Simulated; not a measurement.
# Cs2Ir3: a trial structure relaxed, part 2 of 2

The task: take a trial cell of Cs2Ir3 to zero force and stress.

DFT PBE, scalar-relativistic, plane waves, PAW. Earlier steps stand in the parts before.

### Step 4. Spin check on a coarse mesh

input.yaml

```yaml
crystal:
  lattice:
    - [4.5049293899, 0.0, 0.0]
    - [-2.252464695, 3.9013832939, 0.0]
    - [0.0, 0.0, 11.5201985036]
  atoms:
    - { symbol: Cs, position: [0.0, 0.0, 0.2693974371] }
    - { symbol: Cs, position: [0.0, 0.0, 0.7306025629] }
    - { symbol: Ir, position: [0.3333333333, 0.6666666667, 0.0], spin: 1.0 }
    - { symbol: Ir, position: [0.6666666667, 0.3333333333, 0.0], spin: 1.0 }
    - { symbol: Ir, position: [0.0, 0.0, 0.0], spin: 1.0 }
basis:
  ecutwfc: 420
kpoints:
  mp_grid: { grid: [6, 6, 2] }
hamiltonian:
  xc: pbe
scf:
  occupations: { method: gaussian, width: 0.1 }
  lower_state_search: "off"
output:
  forces: true
  stress: true
  eigenvalues: true
  populations: true
magnetization:
  spin_polarized: true
```

The run is started by

```
$ dft run input.yaml --threads 1 --pin off --max-ram 2560MiB --backend cpu --events-out ev --progress --plain --runs-dir out
```

What it wrote (excerpt; [...] marks lines left out):

```text
[...]
SCF converged after 21 iterations
Magnetization: 0.0002 μB (34.5001 up, 34.4999 down)
Absolute magnetization: 0.0002 μB (∫|ρ↑−ρ↓|, with the PAW one-centre terms)
Spin contamination: 0.0000 ħ² per cell (⟨S²⟩ above its minimum at these occupations)
Per-site moments (μB) at R_I (Å): [(5.446849577704775e-6, 1.2801986800981517), (5.4468495776724915e-6, 1.2801986800981517), (5.218118000173277e-6, 1.0728804058236727), (5.218118000217854e-6, 1.0728804058236727), (-3.4765666335542093e-6, 1.072880405823673)]
Free energy (F): -47145.813328 eV
[...]
E sigma→0 (E₀):  -47145.806853 eV
Entropy (-TS):   -0.012949 eV (-2.590 meV/atom)
Fermi energy:    7.976970 eV
[...]
--- Forces (eV/Å), atoms counted from 1 ---
  atom   1  Cs     0.00000000     0.00000000    -0.01478609
  atom   2  Cs     0.00000000     0.00000000     0.01478609
  atom   3  Ir     0.00000000    -0.00000000     0.00000000
  atom   4  Ir    -0.00000000     0.00000000     0.00000000
  atom   5  Ir     0.00000000     0.00000000     0.00000000
[...]
--- Stress (GPa, compression-positive) ---
        0.014181       0.000000       0.000000
        0.000000       0.014181       0.000000
        0.000000       0.000000       0.087513
  P = ⅓ Tr σ = 0.0386 GPa (0.386 kbar)
--- Band table (eV; the first three rows and the last of 28) ---
[...]
--- Löwdin populations: 5 sites ---
  site symbol       q [e]    m [muB]
     0     Cs      8.4217     0.0001
     1     Cs      8.4217     0.0001
     2     Ir     17.1260     0.0000
     3     Ir     17.1260     0.0000
     4     Ir     17.1505    -0.0000
  spilling = 0.010930 (of n_electrons = 69.000000)
```

Wall time 71 s (1 thread of Intel Xeon at 2.70GHz, shared host); peak memory 0.61 GiB.

By site:

```
atom  Löwdin electrons
 Cs1              8.42
 Cs2              8.42
 Ir3             17.13
 Ir4             17.13
 Ir5             17.15
```

The Löwdin counts miss 0.75 of the 69 electrons, which the atomic orbitals do not span, so they are no charges.

The same cell is solved with trial moments on Ir. The largest site moment that stays is 0.00 μB and the cell's total 0.00 μB. The workflow keeps spin only above 0.25 μB on a site, so the next run goes without spin.

### Step 5. Full relaxation

The end of the coarse run is made exact in the group found at a tolerance of 0.06 Å and reduced to its primitive cell.

input.yaml

```yaml
crystal:
  lattice:
    - [4.5049293899, 0.0, 0.0]
    - [-2.252464695, 3.9013832939, 0.0]
    - [0.0, 0.0, 11.5201985036]
  atoms:
    - { symbol: Cs, position: [0.0, 0.0, 0.2693974371] }
    - { symbol: Cs, position: [0.0, 0.0, 0.7306025629] }
    - { symbol: Ir, position: [0.3333333333, 0.6666666667, 0.0] }
    - { symbol: Ir, position: [0.6666666667, 0.3333333333, 0.0] }
    - { symbol: Ir, position: [0.0, 0.0, 0.0] }
basis:
  ecutwfc: 420
kpoints:
  mp_grid: { grid: [12, 12, 4] }
hamiltonian:
  xc: pbe
scf:
  occupations: { method: gaussian, width: 0.1 }
output:
  forces: true
  stress: true
  eigenvalues: true
relax:
  adjacent_minimum: "off"
  f_tol: 0.01
  max_steps: 80
  cell: { stress_tol: 0.05 }
```

The run is started by

```
$ dft run input.yaml --threads 1 --pin off --max-ram 2560MiB --backend cpu --events-out ev --progress --plain --runs-dir out
```

What it wrote:

```text
Warning: RAYON_NUM_THREADS=1 ignored (pool sized by the plan → 1); use --threads N
[... 9 set-up lines as earlier in the session ...]
Crystal: 5 atoms, lattice volume = 202.473 Å³
Basis set: ecut = 420 eV, 3993 PW (Γ), exchange–correlation on 64×64×160 points (8 copies of the dense FFT grid, shifted against one another)
Bands: 42, of which v1, the nominal top of the filled ones, is band 35 counted from 1 (34 counted from 0)
[... 1 set-up line as earlier in the session ...]
Space group: P6/mmm (ITA 191), of the structure as read, at distance tolerance 5.9e-5 Å
k-points: 57 of 576
[... 8 set-up lines as earlier in the session ...]
SCF iter   1: F=—  HF=-47145.879510 eV  |F-HF|=—  |Δ(HF+E_count)|=         —  Δρ=8.12e-3  dr2=3.56e-1  ethr=1.77e-3  ⟨swp⟩=6.8  Hψ=9467  notcnv=0
preconditioner: auto → LDOS  [metal: Δε(μ)=0.013 eV  Ē_g=6.555 eV  σ=0.100 eV  W_gap=0.08  n_scr=38 (ndim 8)  ℏωp=16.7 eV  f_vac=0.278  D(μ)=4.97/eV (n_scr^D=36)  β→1.0]
SCF iter   2: F=—  HF=-47145.853881 eV  |F-HF|=—  |Δ(HF+E_count)|=   2.56e-2  Δρ=3.12e-3  dr2=3.02e-2  ethr=5.16e-4  ⟨swp⟩=2.0  Hψ=3583  notcnv=0  defer=104
SCF iter   3: F=—  HF=-47145.857282 eV  |F-HF|=—  |Δ(HF+E_count)|=   3.40e-3  Δρ=1.05e-3  dr2=4.00e-3  ethr=4.38e-5  ⟨swp⟩=2.0  Hψ=3742  notcnv=0  defer=104
SCF iter   4: F=—  HF=-47145.856922 eV  |F-HF|=—  |Δ(HF+E_count)|=   3.60e-4  Δρ=2.78e-4  dr2=5.16e-4  ethr=5.80e-6  ⟨swp⟩=2.0  Hψ=3515  notcnv=0  defer=104
SCF iter   5: F=—  HF=-47145.857267 eV  |F-HF|=—  |Δ(HF+E_count)|=   3.45e-4  Δρ=1.49e-4  dr2=1.88e-4  ethr=7.48e-7  ⟨swp⟩=2.0  Hψ=3368  notcnv=0  defer=104
SCF iter   6: F=—  HF=-47145.857309 eV  |F-HF|=—  |Δ(HF+E_count)|=   4.23e-5  Δρ=3.32e-5  dr2=3.15e-6  ethr=2.72e-7  ⟨swp⟩=2.0  Hψ=3208  notcnv=0  defer=104
SCF iter   7: F=—  HF=-47145.857501 eV  |F-HF|=—  |Δ(HF+E_count)|=   1.91e-4  Δρ=5.53e-6  dr2=3.06e-7  ethr=4.56e-9  ⟨swp⟩=2.0  Hψ=3587  notcnv=0  defer=95
SCF iter   8: F=—  HF=-47145.857501 eV  |F-HF|=—  |Δ(HF+E_count)|=   8.95e-8  Δρ=3.40e-6  dr2=1.99e-7  ethr=1.45e-10  ⟨swp⟩=9.7  Hψ=10022  notcnv=0
iter 9 did not close the SCF: its close was put off until two iterations running show no level that it waits for move by more than its bar (scf_convergence_deferred on its scf_iter line)
SCF iter   9: F=-47145.857501 eV  HF=-47145.857501 eV  |F-HF|=4.75e-8  |Δ(HF+E_count)|=   6.82e-9  Δρ=2.13e-6  dr2=5.81e-8  ethr=1.45e-10  ⟨swp⟩=2.7  Hψ=7114  notcnv=0
SCF iter  10: F=-47145.857501 eV  HF=-47145.857501 eV  |F-HF|=7.86e-10  |Δ(HF+E_count)|=   1.06e-9  Δρ=4.79e-7  dr2=1.34e-9  ethr=8.42e-11  ⟨swp⟩=2.0  Hψ=6064  notcnv=0
SCF 1 converged in 10 iterations: F = -47145.857501 eV  dr2 = 1.34e-9
relax step   1: F+E_penalty+E_count = -47145.85750080 eV  Δ(F+E_penalty+E_count) = +0.000e0 eV  max|allowed force component| = 5.001e-2 eV/Å  Δτ_max = 0.0000 Å  P = +0.073 GPa  Ω = 202.473 Å³  (10 SCF iters, dr2 threshold 1.00e-7 eV, accepted)
Crystal: 5 atoms, lattice volume = 204.050 Å³
Basis set: ecut = 420 eV, 4017 PW (Γ), exchange–correlation on 64×64×160 points (8 copies of the dense FFT grid, shifted against one another)
[... 2 set-up lines as earlier in the session ...]
iter 1 solved again at ethr=5.88e-6 eV; its pass at ethr=3.10e-3 eV (dr2=4.06e-3 eV) is discarded
SCF iter   1: F=—  HF=-47145.858868 eV  |F-HF|=—  |Δ(HF+E_count)|=         —  Δρ=5.38e-4  dr2=4.05e-3  ethr=5.88e-6  ⟨swp⟩=2.3  Hψ=10129  notcnv=0
preconditioner: auto → LDOS  [metal: Δε(μ)=0.016 eV  Ē_g=6.522 eV  σ=0.100 eV  W_gap=0.09  n_scr=38 (ndim 8)  ℏωp=16.6 eV  f_vac=0.297  D(μ)=5.16/eV (n_scr^D=36)  β→1.0]
SCF iter   2: F=—  HF=-47145.858538 eV  |F-HF|=—  |Δ(HF+E_count)|=   3.30e-4  Δρ=2.67e-4  dr2=5.63e-4  ethr=5.87e-6  ⟨swp⟩=2.0  Hψ=3427  notcnv=0
SCF iter   3: F=—  HF=-47145.858470 eV  |F-HF|=—  |Δ(HF+E_count)|=   6.82e-5  Δρ=7.52e-5  dr2=4.29e-5  ethr=8.16e-7  ⟨swp⟩=2.0  Hψ=3640  notcnv=0
SCF iter   4: F=—  HF=-47145.858652 eV  |F-HF|=—  |Δ(HF+E_count)|=   1.82e-4  Δρ=3.43e-5  dr2=1.42e-5  ethr=6.22e-8  ⟨swp⟩=2.0  Hψ=3486  notcnv=0
SCF iter   5: F=—  HF=-47145.858652 eV  |F-HF|=—  |Δ(HF+E_count)|=   3.09e-7  Δρ=1.31e-5  dr2=2.78e-6  ethr=2.06e-8  ⟨swp⟩=1.0  Hψ=2394  notcnv=0
SCF iter   6: F=—  HF=-47145.858652 eV  |F-HF|=—  |Δ(HF+E_count)|=   3.59e-9  Δρ=6.36e-6  dr2=3.23e-7  ethr=4.02e-9  ⟨swp⟩=1.3  Hψ=2424  notcnv=0
SCF iter   7: F=-47145.858652 eV  HF=-47145.858652 eV  |F-HF|=5.82e-11  |Δ(HF+E_count)|=   1.63e-8  Δρ=1.22e-6  dr2=4.31e-9  ethr=2.27e-10  ⟨swp⟩=4.5  Hψ=7740  notcnv=0
SCF 2 converged in 7 iterations: F = -47145.858652 eV  dr2 = 4.31e-9
relax step   2: F+E_penalty+E_count = -47145.85865189 eV  Δ(F+E_penalty+E_count) = -1.151e-3 eV  max|allowed force component| = 2.719e-2 eV/Å  Δτ_max = 0.0226 Å  P = -0.110 GPa  Ω = 204.050 Å³  energy of the carried Pulay correction = -1.960e-4 eV  (7 SCF iters, dr2 threshold 1.56e-7 eV, accepted)
Crystal: 5 atoms, lattice volume = 205.143 Å³
iter 1 solved again at ethr=7.83e-6 eV; its pass at ethr=3.10e-3 eV (dr2=5.40e-3 eV) is discarded
SCF iter   1: F=—  HF=-47145.859689 eV  |F-HF|=—  |Δ(HF+E_count)|=         —  Δρ=6.74e-4  dr2=5.67e-3  ethr=7.83e-6  ⟨swp⟩=2.0  Hψ=11496  notcnv=0
preconditioner: auto → LDOS  [metal: Δε(μ)=0.014 eV  Ē_g=6.527 eV  σ=0.100 eV  W_gap=0.08  n_scr=38 (ndim 8)  ℏωp=16.6 eV  f_vac=0.301  D(μ)=5.15/eV (n_scr^D=36)  β→1.0]
SCF iter   2: F=—  HF=-47145.859265 eV  |F-HF|=—  |Δ(HF+E_count)|=   4.24e-4  Δρ=3.45e-4  dr2=7.61e-4  ethr=7.83e-6  ⟨swp⟩=2.0  Hψ=3469  notcnv=0
SCF iter   3: F=—  HF=-47145.859136 eV  |F-HF|=—  |Δ(HF+E_count)|=   1.29e-4  Δρ=9.71e-5  dr2=8.75e-5  ethr=1.10e-6  ⟨swp⟩=2.1  Hψ=3608  notcnv=0
SCF iter   4: F=—  HF=-47145.859104 eV  |F-HF|=—  |Δ(HF+E_count)|=   3.20e-5  Δρ=4.64e-5  dr2=3.33e-5  ethr=1.27e-7  ⟨swp⟩=2.0  Hψ=3449  notcnv=0
SCF iter   5: F=—  HF=-47145.859317 eV  |F-HF|=—  |Δ(HF+E_count)|=   2.14e-4  Δρ=1.92e-5  dr2=6.81e-6  ethr=4.82e-8  ⟨swp⟩=1.0  Hψ=2394  notcnv=0
SCF iter   6: F=—  HF=-47145.859317 eV  |F-HF|=—  |Δ(HF+E_count)|=   6.98e-8  Δρ=8.87e-6  dr2=5.50e-7  ethr=9.87e-9  ⟨swp⟩=1.3  Hψ=2422  notcnv=0
SCF iter   7: F=-47145.859317 eV  HF=-47145.859317 eV  |F-HF|=1.16e-9  |Δ(HF+E_count)|=   2.78e-8  Δρ=1.76e-6  dr2=8.33e-9  ethr=7.94e-11  ⟨swp⟩=3.1  Hψ=8725  notcnv=0
SCF 3 converged in 7 iterations: F = -47145.859317 eV  dr2 = 8.33e-9
relax step   3: F+E_penalty+E_count = -47145.85931732 eV  Δ(F+E_penalty+E_count) = -6.654e-4 eV  max|allowed force component| = 1.282e-2 eV/Å  Δτ_max = 0.0296 Å  P = +0.020 GPa  Ω = 205.143 Å³  energy of the carried Pulay correction = -3.310e-4 eV  (7 SCF iters, dr2 threshold 5.48e-8 eV, accepted)
Crystal: 5 atoms, lattice volume = 206.160 Å³
iter 1 solved again at ethr=1.69e-5 eV; its pass at ethr=3.10e-3 eV (dr2=1.16e-2 eV) is discarded
SCF iter   1: F=—  HF=-47145.859913 eV  |F-HF|=—  |Δ(HF+E_count)|=         —  Δρ=6.47e-4  dr2=1.08e-2  ethr=1.69e-5  ⟨swp⟩=2.7  Hψ=9844  notcnv=0
preconditioner: auto → LDOS  [metal: Δε(μ)=0.049 eV  Ē_g=6.520 eV  σ=0.100 eV  W_gap=0.26  n_scr=38 (ndim 8)  ℏωp=16.6 eV  f_vac=0.303  D(μ)=5.15/eV (n_scr^D=36)  β→1.0]
SCF iter   2: F=—  HF=-47145.859259 eV  |F-HF|=—  |Δ(HF+E_count)|=   6.54e-4  Δρ=1.94e-4  dr2=1.31e-4  ethr=1.57e-5  ⟨swp⟩=1.1  Hψ=2406  notcnv=0
SCF iter   3: F=—  HF=-47145.859275 eV  |F-HF|=—  |Δ(HF+E_count)|=   1.54e-5  Δρ=1.29e-4  dr2=3.34e-4  ethr=1.90e-7  ⟨swp⟩=2.0  Hψ=3653  notcnv=0
SCF iter   4: F=—  HF=-47145.859254 eV  |F-HF|=—  |Δ(HF+E_count)|=   2.10e-5  Δρ=5.51e-5  dr2=3.76e-5  ethr=1.90e-7  ⟨swp⟩=2.0  Hψ=3311  notcnv=0
SCF iter   5: F=—  HF=-47145.859223 eV  |F-HF|=—  |Δ(HF+E_count)|=   3.06e-5  Δρ=1.06e-5  dr2=5.72e-7  ethr=5.46e-8  ⟨swp⟩=1.4  Hψ=2417  notcnv=0
SCF iter   6: F=—  HF=-47145.859438 eV  |F-HF|=—  |Δ(HF+E_count)|=   2.15e-4  Δρ=4.03e-6  dr2=4.14e-8  ethr=8.29e-10  ⟨swp⟩=2.0  Hψ=3616  notcnv=0
SCF iter   7: F=-47145.859438 eV  HF=-47145.859438 eV  |F-HF|=4.95e-9  |Δ(HF+E_count)|=   3.24e-8  Δρ=1.58e-6  dr2=1.04e-8  ethr=3.95e-11  ⟨swp⟩=5.4  Hψ=8760  notcnv=0
SCF 4 converged in 7 iterations: F = -47145.859438 eV  dr2 = 1.04e-8
relax step   4: F+E_penalty+E_count = -47145.85943849 eV  Δ(F+E_penalty+E_count) = -1.212e-4 eV  max|allowed force component| = 3.148e-3 eV/Å  Δτ_max = 0.0099 Å  P = -0.008 GPa  Ω = 206.160 Å³  energy of the carried Pulay correction = -4.560e-4 eV  (7 SCF iters, dr2 threshold 2.72e-8 eV, accepted)
Initial wavefunctions: pseudopotential atomic-orbital guess (no wavefunctions were taken with the density)
iter 1 solved again at ethr=5.97e-7 eV; its pass at ethr=3.10e-3 eV (dr2=4.12e-4 eV) is discarded
SCF iter   1: F=—  HF=-47145.858864 eV  |F-HF|=—  |Δ(HF+E_count)|=         —  Δρ=8.65e-5  dr2=7.43e-6  ethr=5.97e-7  ⟨swp⟩=3.0  Hψ=15350  notcnv=0
preconditioner: auto → LDOS  [metal: Δε(μ)=0.015 eV  Ē_g=6.529 eV  σ=0.100 eV  W_gap=0.08  n_scr=38 (ndim 8)  ℏωp=16.6 eV  f_vac=0.304  D(μ)=5.18/eV (n_scr^D=36)  β→1.0]
SCF iter   2: F=—  HF=-47145.859516 eV  |F-HF|=—  |Δ(HF+E_count)|=   6.52e-4  Δρ=1.55e-5  dr2=4.80e-6  ethr=1.08e-8  ⟨swp⟩=2.0  Hψ=3437  notcnv=0
SCF iter   3: F=—  HF=-47145.859734 eV  |F-HF|=—  |Δ(HF+E_count)|=   2.18e-4  Δρ=7.29e-6  dr2=7.56e-7  ethr=6.95e-9  ⟨swp⟩=1.0  Hψ=2394  notcnv=0
SCF iter   4: F=—  HF=-47145.859736 eV  |F-HF|=—  |Δ(HF+E_count)|=   1.92e-6  Δρ=1.90e-6  dr2=4.03e-8  ethr=1.10e-9  ⟨swp⟩=1.0  Hψ=2396  notcnv=0
SCF iter   5: F=—  HF=-47145.859736 eV  |F-HF|=—  |Δ(HF+E_count)|=   1.57e-8  Δρ=4.76e-7  dr2=1.32e-9  ethr=5.84e-11  ⟨swp⟩=1.6  Hψ=2537  notcnv=0
SCF iter   6: F=—  HF=-47145.859736 eV  |F-HF|=—  |Δ(HF+E_count)|=  2.76e-10  Δρ=2.42e-7  dr2=8.79e-10  ethr=1.91e-12  ⟨swp⟩=2.1  Hψ=3587  notcnv=0
SCF iter   7: F=—  HF=-47145.859736 eV  |F-HF|=—  |Δ(HF+E_count)|=  4.37e-11  Δρ=7.09e-8  dr2=8.02e-11  ethr=1.27e-12  ⟨swp⟩=1.3  Hψ=2429  notcnv=0
SCF iter   8: F=-47145.859736 eV  HF=-47145.859736 eV  |F-HF|=2.91e-11  |Δ(HF+E_count)|=    0.00e0  Δρ=1.77e-8  dr2=1.05e-12  ethr=1.00e-12  ⟨swp⟩=4.5  Hψ=7187  notcnv=0
SCF 5 converged in 8 iterations: F = -47145.859736 eV  dr2 = 1.05e-12
relax step   5: F+E_penalty+E_count = -47145.85973618 eV  Δ(F+E_penalty+E_count) = -2.977e-4 eV  max|allowed force component| = 3.117e-3 eV/Å  Δτ_max = 0.0000 Å  P = -0.010 GPa  Ω = 206.160 Å³  stress off target by 9.92e-3 GPa  SCF on the basis re-selected at this cell (its energy is not comparable with the rows above)  (8 SCF iters)
basis re-selected at this cell: Δ(F+E_penalty+E_count) = -2.977e-4 eV, ΔP = -0.002 GPa vs the last step (what re-selecting the basis moved, of the pressure what is left beyond the Pulay correction that the steps carried, after the strain that the cell walked since its last selection, with what the two solves' SCF thresholds leave and, on support functions, any second-order correction that the steps lacked; it is no measure of the basis error at this ecutwfc). This SCF's stress stands 9.92e-3 GPa from its target on what of the cell is left free (relax.cell.stress_tol is 5.00e-2 GPa) and its largest allowed force component is 3.12e-3 eV/Å (relax.f_tol is 1.00e-2 eV/Å): within both
SCF converged after 8 iterations
Free energy (F): -47145.859736 eV
Harris-Foulkes:  -47145.859736 eV  (|F-HF|=2.91e-11)
Internal energy: -47145.833853 eV  (E = F + TS)
E sigma→0 (E₀):  -47145.846795 eV
Entropy (-TS):   -0.025883 eV (-5.177 meV/atom)
Fermi energy:    7.735459 eV
--- Per-component energies (eV) ---
  E_band       = -1183.471880
  E_kinetic    = 2146.454026
  E_local      = -20989.249868  (includes V_loc(G=0)·N_el)
  E_nonlocal   = 282.711440
  E_hartree    = 9631.461328
  E_xc         = -1148.687993
  E_vxc        = -1147.961857  (∫ρ·V_xc dr)
  E_paw        = -37804.362816  (= ΣΔE_a)
  E_vpaw       = -738.348333  (= ΣTr[D̂ρ^β])
  E_aug_tail   = 0.000194  (compensation charges beyond the density's cutoff)
  E_ewald      = 735.839835
  E_smearing   = -0.025883  (= −TS)
  E_closure    = 0.000000  (closes the sum)
  Σ components = -47145.859736   (vs F -47145.859736, Δ=0.00e0)
--- Forces (eV/Å), atoms counted from 1 ---
  atom   1  Cs     0.00000000     0.00000000    -0.00311734
  atom   2  Cs     0.00000000     0.00000000     0.00311734
  atom   3  Ir     0.00000000    -0.00000000     0.00000000
  atom   4  Ir    -0.00000000     0.00000000     0.00000000
  atom   5  Ir    -0.00000000    -0.00000000     0.00000000
  max |Σ_I F_I| component: 4.34e-19 eV/Å
--- Stress (GPa, compression-positive) ---
       -0.009924       0.000000       0.000000
        0.000000      -0.009924       0.000000
        0.000000       0.000000      -0.009797
  P = ⅓ Tr σ = -0.0099 GPa (-0.099 kbar)
--- Band table (eV; the first three rows and the last of 57) ---
  k-point 0: bands = ["-84.1690", "-84.0908", "-84.0598", "-41.3697", "-41.3697", "-41.3506", "-41.3506", "-40.7518", "-40.7162", "-40.7162", "-40.6103", "-40.6048", "-15.2079", "-15.2020", "-2.3304", "-2.0493", "-1.8307", "-1.8307", "-1.8264", "-1.8264", "-0.1855", "4.7069", "4.7069", "4.7190", "4.7190", "4.7960", "4.8541", "4.8541", "4.9654", "4.9654", "5.0953", "5.0953", "6.7672", "7.1249", "7.2485", "7.2873", "8.6277", "8.6277", "9.5672", "9.6844", "11.3947", "11.3947"]
  k-point 1: bands = ["-84.1690", "-84.0908", "-84.0598", "-41.3697", "-41.3697", "-41.3506", "-41.3506", "-40.7518", "-40.7162", "-40.7162", "-40.6103", "-40.6048", "-15.2074", "-15.2025", "-2.3135", "-2.0700", "-1.8320", "-1.8320", "-1.8251", "-1.8251", "-0.1821", "4.7069", "4.7069", "4.7191", "4.7191", "4.8306", "4.8539", "4.8539", "4.9654", "4.9654", "5.0953", "5.0953", "6.6627", "6.8484", "7.2485", "7.8227", "8.6277", "8.6277", "9.1981", "9.6945", "11.4209", "11.4209"]
  k-point 2: bands = ["-84.1690", "-84.0908", "-84.0598", "-41.3697", "-41.3697", "-41.3506", "-41.3506", "-40.7518", "-40.7162", "-40.7162", "-40.6103", "-40.6048", "-15.2068", "-15.2031", "-2.2932", "-2.0941", "-1.8329", "-1.8329", "-1.8242", "-1.8242", "-0.1786", "4.7069", "4.7069", "4.7191", "4.7191", "4.8538", "4.8538", "4.8682", "4.9654", "4.9654", "5.0953", "5.0953", "6.5047", "6.8261", "7.2485", "8.4377", "8.6004", "8.6276", "8.6276", "9.6765", "11.4731", "11.4731"]
  k-point 56: bands = ["-84.1204", "-84.1204", "-84.0792", "-41.4184", "-41.4043", "-41.4043", "-40.8932", "-40.8771", "-40.8771", "-40.6619", "-40.6529", "-40.6529", "-15.1487", "-15.1453", "-2.2561", "-2.2561", "-2.2485", "-2.2485", "-2.0759", "-1.9725", "1.7092", "1.7092", "1.7424", "4.1423", "4.1423", "4.3298", "6.0468", "6.0468", "6.2993", "6.4518", "6.4787", "6.4787", "7.8151", "7.8151", "7.8799", "8.6867", "8.6904", "8.6904", "9.3821", "9.3821", "10.1679", "10.5820"]
--- Relaxed structure (4 steps of the walk, 4 accepted, 1 SCFs on fresh bases) ---
  F+E_penalty+E_count = -47145.85973618 eV   max|allowed force component| = 3.117e-3 eV/Å   (the final SCF, on the basis selected at the relaxed cell)
  cell:  # Å, volume = 206.1603 Å³
    - [4.508706460175525, 2.8891605031596088e-11, 0.0]
    - [-2.254353230112784, 3.904654332704571, 0.0]
    - [0.0, 0.0, 11.710368519776427]
  atoms:
    - { symbol: Cs, position: [3.37567037131622e-36, 1.316408257826489e-35, 0.2640060520365847] }
    - { symbol: Cs, position: [1.9195900643904814e-35, -3.2910206447145036e-36, 0.7359939479634156] }
    - { symbol: Ir, position: [0.3333333333333333, 0.6666666666666667, 0.0] }
    - { symbol: Ir, position: [0.6666666666666667, 0.3333333333333333, 0.0] }
    - { symbol: Ir, position: [-2.1799054752779805e-36, -3.291020644556339e-36, 0.0] }
```

It took 4.8 min on 1 thread of Intel Xeon at 2.70GHz, shared host; peak memory 0.7 GiB.

Relaxation path:

| step | energy from step 1 (eV/cell) | largest force component (eV/Å) | pressure (GPa) | volume (Å³) |
| --- | --- | --- | --- | --- |
| 1 | 0.0000 | 0.0500 | 0.07 | 202.47 |
| 2 | -0.0012 | 0.0272 | -0.11 | 204.05 |
| 3 | -0.0018 | 0.0128 | 0.02 | 205.14 |
| 4 | -0.0019 | 0.0031 | -0.01 | 206.16 |
| 5 | -0.0022 | 0.0031 | -0.01 | 206.16 |

Step 1 is the start. Step 5 repeats the geometry before it on a plane-wave basis chosen anew for that cell, so its energy need not be comparable with the rows above.

|  | before | after | change |
| --- | --- | --- | --- |
| a (Å) | 4.505 | 4.509 | +0.1 % |
| b (Å) | 4.505 | 4.509 | +0.1 % |
| c (Å) | 11.520 | 11.710 | +1.7 % |
| volume (Å³/atom) | 40.49 | 41.23 | +1.8 % |
| shortest distance (Å) | 2.601 | 2.603 | +0.1 % |
| space group (0.01 Å) | P6/mmm | P6/mmm | same |

The run keeps the 24 symmetry operations of the start, so it could not have lowered the symmetry.

### Step 6. Outcome

The summary covers parts 1 to 2. Changes of volume or cell count from the first structure of part 1.

| quantity | value |
| --- | --- |
| symmetry at the end (tolerance 0.05 Å) | space group P6/mmm (No. 191) |
| conventional cell | a = 4.509 Å, b = 4.509 Å, c = 11.710 Å, α = 90.00°, β = 90.00°, γ = 120.00° |
| volume | 41.23 Å³/atom |
| energy over the elements | +0.32 eV/atom |
| gap on the mesh | none (metal) |

What this shows: The space group P6/mmm (No. 191) is kept, and the volume per atom grows by 17.6 % from the first guess. With a positive formation energy it can't be a ground state. No finished test with a distortion of lower symmetry is shown, so the end may be a saddle point. The runs treat Ir without spin-orbit coupling. Other magnetic orders were not searched.
